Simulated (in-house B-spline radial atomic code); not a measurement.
# Np⁸⁺: ionisation energy by several methods

An exercise on one series of results from a longer session: the logs are not shown, and one member is left open.

Program: in-house B-spline radial atomic code version 1. Level of theory: scalar-relativistic (X2C), several functionals, spin-polarised; spherical all-electron atom at the radial basis limit. These are calculated values, not measurements, unless marked.

## The atom as given

```
element       : neptunium (Z = 93)
charge        : +8
electrons     : 85
configuration : [Xe] 4f14 5d10 5f1 6s2 6p4
nucleus       : Fermi, rms radius 5.744 fm
```

Outer shells as boxes (Hund's rule):

[Xe] 4f14 5d10 5f1 6s2 6p4
```
[Xe] core
4f [↑↓][↑↓][↑↓][↑↓][↑↓][↑↓][↑↓]
5d [↑↓][↑↓][↑↓][↑↓][↑↓]
5f [↑ ][  ][  ][  ][  ][  ][  ]
6s [↑↓]
6p [↑↓][↑ ][↑ ]
```

Where spins are not typed, each open shell is filled with up spins first.

The first run:

Settings, as recorded:

```ini
Z = 93
electrons = 85.0
configuration = [Xe] 4f14 5d10 5f1 6s2 6p4
hamiltonian = x2c
method = lda,
spin_polarised = True
nucleus = fermi
rms_radius = 5.743554869145866
mass_number = 237
atomic_mass = 237.04817164
speed_of_light = 137.035999084
```

Steps of the session up to this table: exchange-only LDA; LDA (VWN5); SCAN; revTPSS; PBE; OLYP.

One table of the session follows, with a row left open; its other results are not shown here.

```
           method  ΔSCF (eV)
exchange-only LDA     119.75
       LDA (VWN5)     121.97
              PBE     121.24
             OLYP     120.93
             SCAN     120.99
          revTPSS          ?
```

Q: Estimate the row for revTPSS from the others.

The run gave: ΔSCF (eV): 120.85. In the column «ΔSCF (eV)» it lies between exchange-only LDA (119.75) and OLYP (120.93).

Limits of these values: Meta-GGA runs start from a PBE run whose iterations are not counted. Mean absolute error by rung (exchange-only levels left out): LDA 0.97 eV, GGA 0.16 eV, meta-GGA 0.08 eV. The table's own uncertainty is as large as these misses, so the order means little. Relativistic terms that these runs lack, spin-orbit coupling above all, can be far larger than the gaps between close methods, so the nearest may be so by luck. Spin-orbit coupling is left out.

Time and hardware: 6 timed runs behind this took 0.38 to 0.69 s of wall time each (median 0.48 s), on one thread (processor not recorded).
